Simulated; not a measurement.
# NaPr: what a guessed cell relaxes into, part 2 of 3

Where does this trial cell of NaPr go when cell and atoms are let free?

DFT PBE, scalar-relativistic, plane waves, PAW; 4f electrons in the core of a trivalent norm-conserving potential. Earlier steps stand in the parts before.

**3. A loose first relaxation**

input.yaml reads:

```yaml
crystal:
  lattice:
    - [0.0, 2.78237455, 2.78237455]
    - [2.78237455, 0.0, 2.78237455]
    - [2.78237455, 2.78237455, 0.0]
  atoms:
    - { symbol: Na, position: [0.0, 0.0, 0.0] }
    - { symbol: Pr, position: [0.5, 0.5, 0.5] }
basis:
  ecutwfc: 660
kpoints:
  mp_grid: { grid: [6, 6, 6] }
hamiltonian:
  xc: pbe
  pseudopotentials:
    kind: paw
    paw: { Pr: "pseudopotentials/pbe/nc/lanthanide_3plus/Pr.nc.paw" }
scf:
  occupations: { method: gaussian, width: 0.1 }
  lower_state_search: "off"
output:
  forces: true
  stress: true
  eigenvalues: true
relax:
  adjacent_minimum: "off"
  f_tol: 0.04
  max_steps: 70
  cell: { stress_tol: 0.4 }
```

The run is started by

```
> dft run input.yaml --threads 1 --pin off --max-ram 2560MiB --backend cpu --events-out ev --progress --plain --runs-dir out
```

The log of the run:

```text
Warning: RAYON_NUM_THREADS=1 ignored (pool sized by the plan → 1); use --threads N
Pr: read from a norm-conserving record beside PAW files; such a site has no one-centre terms, and under a hybrid no exact exchange with its core (scaled_semilocal), whatever hamiltonian.pseudopotentials.frozen_core_exchange says
Engine: dft, x86_64-unknown-linux-gnu
Pseudopotentials: kind: paw
Pseudopotential: Na, paw, valence charge 9, recommended cutoff 420 eV (normal), Na.paw
Pseudopotential: Pr, nc, valence charge 11, recommended cutoff 653.07327 eV (normal), <dir>
Functional definition: PBE
  parameter kappa = 0.804
  parameter beta = 0.06672455060314922
  exchange = pbe_x(kappa = kappa, mu = beta*pi^2/3)
  correlation = pbe_c(beta = beta)
Crystal: 2 atoms, lattice volume = 43.080 Å³
Basis set: ecut = 660 eV, 1639 PW (Γ), exchange–correlation on 72×72×72 points (8 copies of the dense FFT grid, shifted against one another)
Bands: 14, of which v1, the nominal top of the filled ones, is band 10 counted from 1 (9 counted from 0)
Symmetry: 48 space group operations
Space group: Fm-3m (ITA 225), of the structure as read, at distance tolerance 3.5e-5 Å
k-points: 16 of 216
Non-local potential: Na, projectors of the file, l = 0: 3, l = 1: 2, l = 2: 1
Non-local potential: Pr, projectors of the file, l = 0: 2, l = 1: 2, l = 2: 2, l = 3: 1
PAW form: soft (Blöchl's): semilocal exchange-correlation on the pseudo side does not see the compensation charge
PAW one-centre angular grid: Na, 110 points (default); XC on 64 Gauss nodes
Initial density: superposition of atomic densities (chi_scale 0.1, normalization cell, long waves kept (reshape's long-wave potential 0.00 eV rms))
Initial wavefunctions: pseudopotential atomic-orbital guess
Functional: x = pbe(κ = 0.804, μ = 0.2195149727645171), c = pbe(β = 0.06672455060314922)
SCF iter   1: F=—  HF=-2486.096661 eV  |F-HF|=—  |Δ(HF+E_count)|=         —  Δρ=1.86e-2  dr2=2.24e-1  ethr=3.10e-3  ⟨swp⟩=5.1  Hψ=1056  notcnv=0
preconditioner: auto → Kerker (q_TF=auto, 2.401 Å⁻¹)  [metal: Δε(μ)=0.049 eV  Ē_g=3.670 eV  σ=0.100 eV  W_gap=0.27  n_scr=14 (ndim 8)  ℏωp=11.3 eV  f_vac=0.000  D(μ)=3.71/eV (n_scr^D=58)]
SCF iter   2: F=—  HF=-2486.043011 eV  |F-HF|=—  |Δ(HF+E_count)|=   5.36e-2  Δρ=1.23e-2  dr2=1.04e-1  ethr=1.12e-3  ⟨swp⟩=1.9  Hψ=389  notcnv=0
SCF iter   3: F=—  HF=-2485.995646 eV  |F-HF|=—  |Δ(HF+E_count)|=   4.74e-2  Δρ=2.45e-3  dr2=4.05e-3  ethr=5.18e-4  ⟨swp⟩=2.9  Hψ=423  notcnv=0
SCF iter   4: F=—  HF=-2485.994142 eV  |F-HF|=—  |Δ(HF+E_count)|=   1.50e-3  Δρ=1.00e-3  dr2=4.27e-4  ethr=2.02e-5  ⟨swp⟩=2.0  Hψ=345  notcnv=0
SCF iter   5: F=—  HF=-2485.994010 eV  |F-HF|=—  |Δ(HF+E_count)|=   1.31e-4  Δρ=1.27e-4  dr2=2.84e-6  ethr=2.13e-6  ⟨swp⟩=2.0  Hψ=358  notcnv=0
SCF iter   6: F=—  HF=-2485.994013 eV  |F-HF|=—  |Δ(HF+E_count)|=   2.11e-6  Δρ=2.42e-5  dr2=2.49e-7  ethr=1.42e-8  ⟨swp⟩=2.5  Hψ=365  notcnv=0
SCF iter   7: F=-2485.994013 eV  HF=-2485.994013 eV  |F-HF|=8.29e-10  |Δ(HF+E_count)|=   1.35e-8  Δρ=4.76e-6  dr2=7.92e-9  ethr=5.00e-10  ⟨swp⟩=6.8  Hψ=1093  notcnv=0
SCF 1 converged in 7 iterations: F = -2485.994013 eV  dr2 = 7.92e-9
relax step   1: F+E_penalty+E_count = -2485.99401252 eV  Δ(F+E_penalty+E_count) = +0.000e0 eV  max|allowed force component| = 1.548e-29 eV/Å  Δτ_max = 0.0000 Å  P = +25.052 GPa  Ω = 43.080 Å³  (7 SCF iters, dr2 threshold 1.00e-7 eV, accepted)
Crystal: 2 atoms, lattice volume = 49.693 Å³
Basis set: ecut = 660 eV, 1917 PW (Γ), exchange–correlation on 72×72×72 points (8 copies of the dense FFT grid, shifted against one another)
Initial density: handed on by an earlier stage of this run
Initial wavefunctions: those handed on with the density
iter 1 solved again at ethr=1.55e-4 eV; its pass at ethr=3.10e-3 eV (dr2=3.10e-2 eV) is discarded
SCF iter   1: F=—  HF=-2486.812648 eV  |F-HF|=—  |Δ(HF+E_count)|=         —  Δρ=6.29e-3  dr2=3.06e-2  ethr=1.55e-4  ⟨swp⟩=1.0  Hψ=1536  notcnv=0
preconditioner: auto → Kerker (q_TF=auto, 2.344 Å⁻¹)  [metal: Δε(μ)=0.093 eV  Ē_g=3.281 eV  σ=0.100 eV  W_gap=0.44  n_scr=14 (ndim 8)  ℏωp=10.5 eV  f_vac=0.000  D(μ)=4.72/eV (n_scr^D=58)]
SCF iter   2: F=—  HF=-2486.806173 eV  |F-HF|=—  |Δ(HF+E_count)|=   6.48e-3  Δρ=4.22e-3  dr2=1.51e-2  ethr=1.53e-4  ⟨swp⟩=1.0  Hψ=224  notcnv=0
SCF iter   3: F=—  HF=-2486.800482 eV  |F-HF|=—  |Δ(HF+E_count)|=   5.69e-3  Δρ=8.78e-4  dr2=7.78e-4  ethr=7.53e-5  ⟨swp⟩=1.9  Hψ=240  notcnv=0
SCF iter   4: F=—  HF=-2486.800178 eV  |F-HF|=—  |Δ(HF+E_count)|=   3.04e-4  Δρ=3.14e-4  dr2=4.15e-5  ethr=3.89e-6  ⟨swp⟩=2.0  Hψ=352  notcnv=0
SCF iter   5: F=—  HF=-2486.800164 eV  |F-HF|=—  |Δ(HF+E_count)|=   1.36e-5  Δρ=3.87e-5  dr2=4.47e-7  ethr=2.07e-7  ⟨swp⟩=2.0  Hψ=315  notcnv=0
SCF iter   6: F=-2486.800164 eV  HF=-2486.800164 eV  |F-HF|=4.34e-9  |Δ(HF+E_count)|=   2.72e-7  Δρ=7.46e-6  dr2=2.46e-8  ethr=1.00e-9  ⟨swp⟩=6.5  Hψ=1088  notcnv=0
SCF 2 converged in 6 iterations: F = -2486.800164 eV  dr2 = 2.46e-8
relax step   2: F+E_penalty+E_count = -2486.80016424 eV  Δ(F+E_penalty+E_count) = -8.062e-1 eV  max|allowed force component| = 6.919e-30 eV/Å  Δτ_max = 0.0000 Å  P = +14.885 GPa  Ω = 49.693 Å³  energy of the carried Pulay correction = -1.796e-4 eV  (6 SCF iters, dr2 threshold 2.00e-7 eV, accepted)
Crystal: 2 atoms, lattice volume = 56.950 Å³
Basis set: ecut = 660 eV, 2133 PW (Γ), exchange–correlation on 72×72×72 points (8 copies of the dense FFT grid, shifted against one another)
iter 1 solved again at ethr=1.03e-4 eV; its pass at ethr=3.10e-3 eV (dr2=2.06e-2 eV) is discarded
SCF iter   1: F=—  HF=-2487.311003 eV  |F-HF|=—  |Δ(HF+E_count)|=         —  Δρ=4.42e-3  dr2=2.02e-2  ethr=1.03e-4  ⟨swp⟩=1.1  Hψ=1530  notcnv=0
preconditioner: auto → Kerker (q_TF=auto, 2.292 Å⁻¹)  [metal: Δε(μ)=0.046 eV  Ē_g=2.966 eV  σ=0.100 eV  W_gap=0.25  n_scr=14 (ndim 8)  ℏωp=9.8 eV  f_vac=0.000  D(μ)=4.03/eV (n_scr^D=58)]
SCF iter   2: F=—  HF=-2487.306554 eV  |F-HF|=—  |Δ(HF+E_count)|=   4.45e-3  Δρ=3.02e-3  dr2=1.04e-2  ethr=1.01e-4  ⟨swp⟩=1.0  Hψ=224  notcnv=0
SCF iter   3: F=—  HF=-2487.302416 eV  |F-HF|=—  |Δ(HF+E_count)|=   4.14e-3  Δρ=7.68e-4  dr2=7.52e-4  ethr=5.19e-5  ⟨swp⟩=1.9  Hψ=242  notcnv=0
SCF iter   4: F=—  HF=-2487.302094 eV  |F-HF|=—  |Δ(HF+E_count)|=   3.22e-4  Δρ=2.54e-4  dr2=2.71e-5  ethr=3.76e-6  ⟨swp⟩=2.0  Hψ=351  notcnv=0
SCF iter   5: F=—  HF=-2487.302088 eV  |F-HF|=—  |Δ(HF+E_count)|=   5.71e-6  Δρ=3.14e-5  dr2=4.01e-7  ethr=1.35e-7  ⟨swp⟩=2.0  Hψ=302  notcnv=0
SCF iter   6: F=-2487.302089 eV  HF=-2487.302089 eV  |F-HF|=1.09e-8  |Δ(HF+E_count)|=   2.68e-7  Δρ=5.91e-6  dr2=2.54e-8  ethr=1.00e-9  ⟨swp⟩=6.1  Hψ=1049  notcnv=0
SCF 3 converged in 6 iterations: F = -2487.302089 eV  dr2 = 2.54e-8
relax step   3: F+E_penalty+E_count = -2487.30208873 eV  Δ(F+E_penalty+E_count) = -5.019e-1 eV  max|allowed force component| = 5.594e-29 eV/Å  Δτ_max = 0.0000 Å  P = +7.678 GPa  Ω = 56.950 Å³  energy of the carried Pulay correction = -3.496e-4 eV  (6 SCF iters, dr2 threshold 2.00e-7 eV, accepted)
Crystal: 2 atoms, lattice volume = 65.093 Å³
Basis set: ecut = 660 eV, 2445 PW (Γ), exchange–correlation on 72×72×72 points (8 copies of the dense FFT grid, shifted against one another)
iter 1 solved again at ethr=6.38e-5 eV; its pass at ethr=3.10e-3 eV (dr2=1.28e-2 eV) is discarded
SCF iter   1: F=—  HF=-2487.552529 eV  |F-HF|=—  |Δ(HF+E_count)|=         —  Δρ=3.08e-3  dr2=1.23e-2  ethr=6.38e-5  ⟨swp⟩=1.9  Hψ=1543  notcnv=0
preconditioner: auto → Kerker (q_TF=auto, 2.241 Å⁻¹)  [metal: Δε(μ)=0.021 eV  Ē_g=2.669 eV  σ=0.100 eV  W_gap=0.12  n_scr=14 (ndim 8)  ℏωp=9.2 eV  f_vac=0.000  D(μ)=4.10/eV (n_scr^D=50)]
SCF iter   2: F=—  HF=-2487.549858 eV  |F-HF|=—  |Δ(HF+E_count)|=   2.67e-3  Δρ=2.12e-3  dr2=6.49e-3  ethr=6.15e-5  ⟨swp⟩=1.0  Hψ=224  notcnv=0
SCF iter   3: F=—  HF=-2487.547251 eV  |F-HF|=—  |Δ(HF+E_count)|=   2.61e-3  Δρ=5.63e-4  dr2=5.12e-4  ethr=3.24e-5  ⟨swp⟩=2.0  Hψ=246  notcnv=0
SCF iter   4: F=—  HF=-2487.547050 eV  |F-HF|=—  |Δ(HF+E_count)|=   2.01e-4  Δρ=2.01e-4  dr2=1.58e-5  ethr=2.56e-6  ⟨swp⟩=2.1  Hψ=353  notcnv=0
SCF iter   5: F=—  HF=-2487.547039 eV  |F-HF|=—  |Δ(HF+E_count)|=   1.12e-5  Δρ=3.08e-5  dr2=6.13e-7  ethr=7.88e-8  ⟨swp⟩=2.8  Hψ=379  notcnv=0
SCF iter   6: F=-2487.547039 eV  HF=-2487.547039 eV  |F-HF|=3.63e-8  |Δ(HF+E_count)|=   7.43e-8  Δρ=1.01e-5  dr2=4.18e-8  ethr=1.00e-9  ⟨swp⟩=6.4  Hψ=1072  notcnv=0
SCF 4 converged in 6 iterations: F = -2487.547039 eV  dr2 = 4.18e-8
relax step   4: F+E_penalty+E_count = -2487.54703881 eV  Δ(F+E_penalty+E_count) = -2.450e-1 eV  max|allowed force component| = 3.961e-30 eV/Å  Δτ_max = 0.0000 Å  P = +2.420 GPa  Ω = 65.093 Å³  energy of the carried Pulay correction = -5.137e-4 eV  (6 SCF iters, dr2 threshold 2.00e-7 eV, accepted)
Crystal: 2 atoms, lattice volume = 69.669 Å³
Basis set: ecut = 660 eV, 2733 PW (Γ), exchange–correlation on 72×72×72 points (8 copies of the dense FFT grid, shifted against one another)
iter 1 solved again at ethr=1.04e-5 eV; its pass at ethr=3.10e-3 eV (dr2=2.07e-3 eV) is discarded
SCF iter   1: F=—  HF=-2487.585775 eV  |F-HF|=—  |Δ(HF+E_count)|=         —  Δρ=1.24e-3  dr2=2.03e-3  ethr=1.04e-5  ⟨swp⟩=1.9  Hψ=1517  notcnv=0
preconditioner: auto → Kerker (q_TF=auto, 2.216 Å⁻¹)  [metal: Δε(μ)=0.016 eV  Ē_g=2.510 eV  σ=0.100 eV  W_gap=0.09  n_scr=14 (ndim 8)  ℏωp=8.9 eV  f_vac=0.000  D(μ)=4.30/eV (n_scr^D=58)]
SCF iter   2: F=—  HF=-2487.585370 eV  |F-HF|=—  |Δ(HF+E_count)|=   4.05e-4  Δρ=8.33e-4  dr2=1.10e-3  ethr=1.01e-5  ⟨swp⟩=1.0  Hψ=224  notcnv=0
SCF iter   3: F=—  HF=-2487.584937 eV  |F-HF|=—  |Δ(HF+E_count)|=   4.33e-4  Δρ=2.03e-4  dr2=7.94e-5  ethr=5.48e-6  ⟨swp⟩=2.0  Hψ=249  notcnv=0
SCF iter   4: F=—  HF=-2487.584907 eV  |F-HF|=—  |Δ(HF+E_count)|=   2.94e-5  Δρ=7.60e-5  dr2=1.84e-6  ethr=3.97e-7  ⟨swp⟩=2.0  Hψ=349  notcnv=0
SCF iter   5: F=-2487.584908 eV  HF=-2487.584908 eV  |F-HF|=1.07e-7  |Δ(HF+E_count)|=   1.01e-6  Δρ=1.73e-5  dr2=1.43e-7  ethr=1.00e-9  ⟨swp⟩=6.9  Hψ=1139  notcnv=0
SCF 5 converged in 5 iterations: F = -2487.584908 eV  dr2 = 1.43e-7
relax step   5: F+E_penalty+E_count = -2487.58490838 eV  Δ(F+E_penalty+E_count) = -3.787e-2 eV  max|allowed force component| = 9.680e-30 eV/Å  Δτ_max = 0.0000 Å  P = +0.309 GPa  Ω = 69.669 Å³  energy of the carried Pulay correction = -5.959e-4 eV  (5 SCF iters, dr2 threshold 2.00e-7 eV, accepted)
Basis set: ecut = 660 eV, 2733 PW (Γ), exchange–correlation on 80×80×80 points (8 copies of the dense FFT grid, shifted against one another)
Initial wavefunctions: pseudopotential atomic-orbital guess (no wavefunctions were taken with the density)
iter 1 solved again at ethr=6.39e-7 eV; its pass at ethr=3.10e-3 eV (dr2=1.28e-4 eV) is discarded
SCF iter   1: F=—  HF=-2487.620796 eV  |F-HF|=—  |Δ(HF+E_count)|=         —  Δρ=1.20e-3  dr2=1.10e-4  ethr=6.39e-7  ⟨swp⟩=3.6  Hψ=1676  notcnv=0
preconditioner: auto → Kerker (q_TF=auto, 2.216 Å⁻¹)  [metal: Δε(μ)=0.018 eV  Ē_g=2.513 eV  σ=0.100 eV  W_gap=0.10  n_scr=14 (ndim 8)  ℏωp=8.9 eV  f_vac=0.000  D(μ)=4.29/eV (n_scr^D=58)]
SCF iter   2: F=—  HF=-2487.621663 eV  |F-HF|=—  |Δ(HF+E_count)|=   8.67e-4  Δρ=6.31e-4  dr2=3.04e-5  ethr=5.48e-7  ⟨swp⟩=2.1  Hψ=368  notcnv=0
SCF iter   3: F=—  HF=-2487.621968 eV  |F-HF|=—  |Δ(HF+E_count)|=   3.05e-4  Δρ=1.88e-5  dr2=7.68e-8  ethr=1.52e-7  ⟨swp⟩=2.0  Hψ=367  notcnv=0
SCF iter   4: F=—  HF=-2487.621966 eV  |F-HF|=—  |Δ(HF+E_count)|=   1.97e-6  Δρ=3.92e-6  dr2=1.17e-8  ethr=3.84e-10  ⟨swp⟩=2.8  Hψ=421  notcnv=0
SCF iter   5: F=—  HF=-2487.621966 eV  |F-HF|=—  |Δ(HF+E_count)|=   1.70e-9  Δρ=1.56e-6  dr2=1.77e-9  ethr=5.83e-11  ⟨swp⟩=2.4  Hψ=356  notcnv=0
SCF iter   6: F=-2487.621966 eV  HF=-2487.621966 eV  |F-HF|=1.80e-10  |Δ(HF+E_count)|=  4.41e-10  Δρ=4.44e-7  dr2=2.14e-10  ethr=6.40e-12  ⟨swp⟩=4.0  Hψ=768  notcnv=0
SCF 6 converged in 6 iterations: F = -2487.621966 eV  dr2 = 2.14e-10
relax step   6: F+E_penalty+E_count = -2487.62196626 eV  Δ(F+E_penalty+E_count) = -3.706e-2 eV  max|allowed force component| = 1.067e-29 eV/Å  Δτ_max = 0.0000 Å  P = +1.107 GPa  Ω = 69.669 Å³  stress off target by 1.11e0 GPa  SCF on the basis re-selected at this cell (its energy is not comparable with the rows above)  (6 SCF iters)
basis re-selected at this cell: Δ(F+E_penalty+E_count) = -3.706e-2 eV, ΔP = +0.798 GPa vs the last step (what re-selecting the basis moved, of the pressure what is left beyond the Pulay correction that the steps carried, after the strain that the cell walked since its last selection, with what the two solves' SCF thresholds leave and, on support functions, any second-order correction that the steps lacked; it is no measure of the basis error at this ecutwfc). The dense FFT grid was sized anew with the basis: this SCF ran on 40×40×40 points, the steps before it on 36×36×36, so part of this shift can come from that change (see relax.cell in the input reference). This SCF's stress stands 1.11e0 GPa from its target on what of the cell is left free (relax.cell.stress_tol is 4.00e-1 GPa) and its largest allowed force component is 1.07e-29 eV/Å (relax.f_tol is 4.00e-2 eV/Å): not within both, so this SCF does not close the relaxation
Crystal: 2 atoms, lattice volume = 72.288 Å³
iter 1 solved again at ethr=2.37e-6 eV; its pass at ethr=3.10e-3 eV (dr2=4.73e-4 eV) is discarded
SCF iter   1: F=—  HF=-2487.633354 eV  |F-HF|=—  |Δ(HF+E_count)|=         —  Δρ=5.59e-4  dr2=4.59e-4  ethr=2.37e-6  ⟨swp⟩=2.1  Hψ=1501  notcnv=0
preconditioner: auto → Kerker (q_TF=auto, 2.202 Å⁻¹)  [metal: Δε(μ)=0.012 eV  Ē_g=2.430 eV  σ=0.100 eV  W_gap=0.07  n_scr=14 (ndim 8)  ℏωp=8.7 eV  f_vac=0.000  D(μ)=4.54/eV (n_scr^D=58)]
SCF iter   2: F=—  HF=-2487.633257 eV  |F-HF|=—  |Δ(HF+E_count)|=   9.74e-5  Δρ=3.77e-4  dr2=2.45e-4  ethr=2.30e-6  ⟨swp⟩=1.0  Hψ=224  notcnv=0
SCF iter   3: F=—  HF=-2487.633157 eV  |F-HF|=—  |Δ(HF+E_count)|=   1.00e-4  Δρ=9.13e-5  dr2=1.71e-5  ethr=1.22e-6  ⟨swp⟩=2.0  Hψ=248  notcnv=0
SCF iter   4: F=—  HF=-2487.633144 eV  |F-HF|=—  |Δ(HF+E_count)|=   1.24e-5  Δρ=3.45e-5  dr2=4.86e-7  ethr=8.56e-8  ⟨swp⟩=2.1  Hψ=348  notcnv=0
SCF iter   5: F=-2487.633145 eV  HF=-2487.633145 eV  |F-HF|=9.21e-9  |Δ(HF+E_count)|=   2.29e-7  Δρ=7.35e-6  dr2=2.81e-8  ethr=1.00e-9  ⟨swp⟩=5.0  Hψ=1021  notcnv=0
SCF 7 converged in 5 iterations: F = -2487.633145 eV  dr2 = 2.81e-8
relax step   7: F+E_penalty+E_count = -2487.63314454 eV  Δ(F+E_penalty+E_count) = -1.118e-2 eV  max|allowed force component| = 8.562e-30 eV/Å  Δτ_max = 0.0000 Å  P = +0.292 GPa  Ω = 72.288 Å³  energy of the carried Pulay correction = -4.910e-5 eV  (5 SCF iters, dr2 threshold 2.00e-7 eV, accepted)
iter 1 solved again at ethr=2.61e-8 eV; its pass at ethr=3.10e-3 eV (dr2=5.22e-6 eV) is discarded
SCF iter   1: F=—  HF=-2487.633144 eV  |F-HF|=—  |Δ(HF+E_count)|=         —  Δρ=6.21e-5  dr2=7.10e-8  ethr=2.61e-8  ⟨swp⟩=4.0  Hψ=1830  notcnv=0
preconditioner: auto → Kerker (q_TF=auto, 2.202 Å⁻¹)  [metal: Δε(μ)=0.010 eV  Ē_g=2.428 eV  σ=0.100 eV  W_gap=0.06  n_scr=14 (ndim 8)  ℏωp=8.7 eV  f_vac=0.000  D(μ)=4.53/eV (n_scr^D=58)]
SCF iter   2: F=—  HF=-2487.633166 eV  |F-HF|=—  |Δ(HF+E_count)|=   2.14e-5  Δρ=3.12e-5  dr2=1.97e-8  ethr=3.55e-10  ⟨swp⟩=2.0  Hψ=371  notcnv=0
SCF iter   3: F=—  HF=-2487.633173 eV  |F-HF|=—  |Δ(HF+E_count)|=   7.46e-6  Δρ=3.30e-6  dr2=1.55e-9  ethr=9.83e-11  ⟨swp⟩=2.0  Hψ=351  notcnv=0
SCF iter   4: F=-2487.633173 eV  HF=-2487.633173 eV  |F-HF|=1.04e-8  |Δ(HF+E_count)|=   6.10e-8  Δρ=1.22e-6  dr2=1.62e-10  ethr=6.40e-12  ⟨swp⟩=4.8  Hψ=900  notcnv=0
SCF 8 converged in 4 iterations: F = -2487.633173 eV  dr2 = 1.62e-10
relax step   8: F+E_penalty+E_count = -2487.63317321 eV  Δ(F+E_penalty+E_count) = -2.866e-5 eV  max|allowed force component| = 8.751e-30 eV/Å  Δτ_max = 0.0000 Å  P = +0.289 GPa  Ω = 72.288 Å³  stress off target by 2.89e-1 GPa  SCF on the basis re-selected at this cell (its energy is not comparable with the rows above)  (4 SCF iters)
basis re-selected at this cell: Δ(F+E_penalty+E_count) = -2.866e-5 eV, ΔP = -0.003 GPa vs the last step (what re-selecting the basis moved, of the pressure what is left beyond the Pulay correction that the steps carried, after the strain that the cell walked since its last selection, with what the two solves' SCF thresholds leave and, on support functions, any second-order correction that the steps lacked; it is no measure of the basis error at this ecutwfc). This SCF's stress stands 2.89e-1 GPa from its target on what of the cell is left free (relax.cell.stress_tol is 4.00e-1 GPa) and its largest allowed force component is 8.75e-30 eV/Å (relax.f_tol is 4.00e-2 eV/Å): within both
SCF converged after 4 iterations
Free energy (F): -2487.633173 eV
Harris-Foulkes:  -2487.633173 eV  (|F-HF|=1.04e-8)
Internal energy: -2487.610529 eV  (E = F + TS)
E sigma→0 (E₀):  -2487.621851 eV
Entropy (-TS):   -0.022645 eV (-11.322 meV/atom)
Fermi energy:    6.230865 eV
--- Per-component energies (eV) ---
  E_band       = -319.442865
  E_kinetic    = 351.421070
  E_local      = -1893.237210  (includes V_loc(G=0)·N_el)
  E_nonlocal   = 177.767707
  E_hartree    = 652.899893
  E_xc         = -269.987241
  E_vxc        = -221.382977  (∫ρ·V_xc dr)
  E_paw        = -263.166209  (= ΣΔE_a)
  E_vpaw       = -39.810884  (= ΣTr[D̂ρ^β])
  E_aug_tail   = 0.000002  (compensation charges beyond the density's cutoff)
  E_ewald      = -1243.308541
  E_smearing   = -0.022645  (= −TS)
  E_closure    = -0.000000  (closes the sum)
  Σ components = -2487.633173   (vs F -2487.633173, Δ=0.00e0)
--- Forces (eV/Å), atoms counted from 1 ---
  atom   1  Na     0.00000000    -0.00000000    -0.00000000
  atom   2  Pr     0.00000000    -0.00000000     0.00000000
  max |Σ_I F_I| component: 1.83e-29 eV/Å
--- Stress (GPa, compression-positive) ---
        0.288800       0.000000       0.000000
        0.000000       0.288800       0.000000
        0.000000       0.000000       0.288800
  P = ⅓ Tr σ = 0.2888 GPa (2.888 kbar)
--- Band table (eV; the first three rows and the last of 16) ---
  k-point 0: bands = ["-46.1108", "-31.1006", "-18.0526", "-18.0526", "-18.0526", "-12.9193", "-12.9193", "-12.9193", "2.6683", "6.9382", "6.9382", "6.9382", "7.6682", "7.6682"]
  k-point 1: bands = ["-46.1107", "-31.0994", "-18.0528", "-18.0525", "-18.0525", "-12.9474", "-12.9244", "-12.9244", "3.0395", "6.6407", "7.0532", "7.0532", "7.6334", "7.6334"]
  k-point 2: bands = ["-46.1107", "-31.0968", "-18.0532", "-18.0522", "-18.0522", "-13.0026", "-12.9344", "-12.9344", "3.9739", "6.1852", "6.8897", "6.8897", "8.1950", "8.1950"]
  k-point 15: bands = ["-46.1107", "-31.0936", "-18.0581", "-18.0563", "-18.0531", "-12.9995", "-12.9714", "-12.9629", "5.3001", "5.8247", "6.3583", "7.3826", "9.0512", "9.1315"]
--- Relaxed structure (6 steps of the walk, 6 accepted, 2 SCFs on fresh bases) ---
  F+E_penalty+E_count = -2487.63317321 eV   max|allowed force component| = 8.751e-30 eV/Å   (the final SCF, on the basis selected at the relaxed cell)
  cell:  # Å, volume = 72.2875 Å³
    - [9.551828037421418e-34, 3.3063169407933883, 3.3063169407933883]
    - [3.3063169407933883, -2.8024542036368282e-33, 3.3063169407933883]
    - [3.3063169407933883, 3.3063169407933883, 8.118758797726993e-34]
  atoms:
    - { symbol: Na, position: [9.01288175506549e-36, -1.6223187159139805e-35, -1.0454942835902376e-35] }
    - { symbol: Pr, position: [0.5, 0.5, 0.5] }
```

Run time: 35 s. Hardware: 1 thread of AMD EPYC (Zen 3), shared host; peak memory 0.36 GiB.

Relaxation path:

| step | E - E(step 1) (eV/cell) | largest force component (eV/Å) | pressure (GPa) | volume (Å³) |
| --- | --- | --- | --- | --- |
| 1 | 0.0000 | 0.0000 | 25.05 | 43.08 |
| 2 | -0.8062 | 0.0000 | 14.88 | 49.69 |
| 3 | -1.3081 | 0.0000 | 7.68 | 56.95 |
| 4 | -1.5530 | 0.0000 | 2.42 | 65.09 |
| 5 | -1.5909 | 0.0000 | 0.31 | 69.67 |
| 6 | -1.6280 | 0.0000 | 1.11 | 69.67 |
| 7 | -1.6391 | 0.0000 | 0.29 | 72.29 |
| 8 | -1.6392 | 0.0000 | 0.29 | 72.29 |

Step 1 is the start. Steps 6, 8 each repeat the geometry before them on a plane-wave basis chosen anew, so the energy can jump there without any move.

Lengths and angles in the start's conventional setting:

|  | before | after | change |
| --- | --- | --- | --- |
| a (Å) | 5.565 | 6.613 | +18.8 % |
| b (Å) | 5.565 | 6.613 | +18.8 % |
| c (Å) | 5.565 | 6.613 | +18.8 % |
| volume (Å³/atom) | 21.54 | 36.14 | +67.8 % |
| shortest distance (Å) | 2.782 | 3.306 | +18.8 % |
| space group (0.01 Å) | Fm-3m | Fm-3m | same |

Forces and stress were held to the start's 48 operations: a distortion of lower symmetry was not tested.

(Part 2 of 3 ends here.)
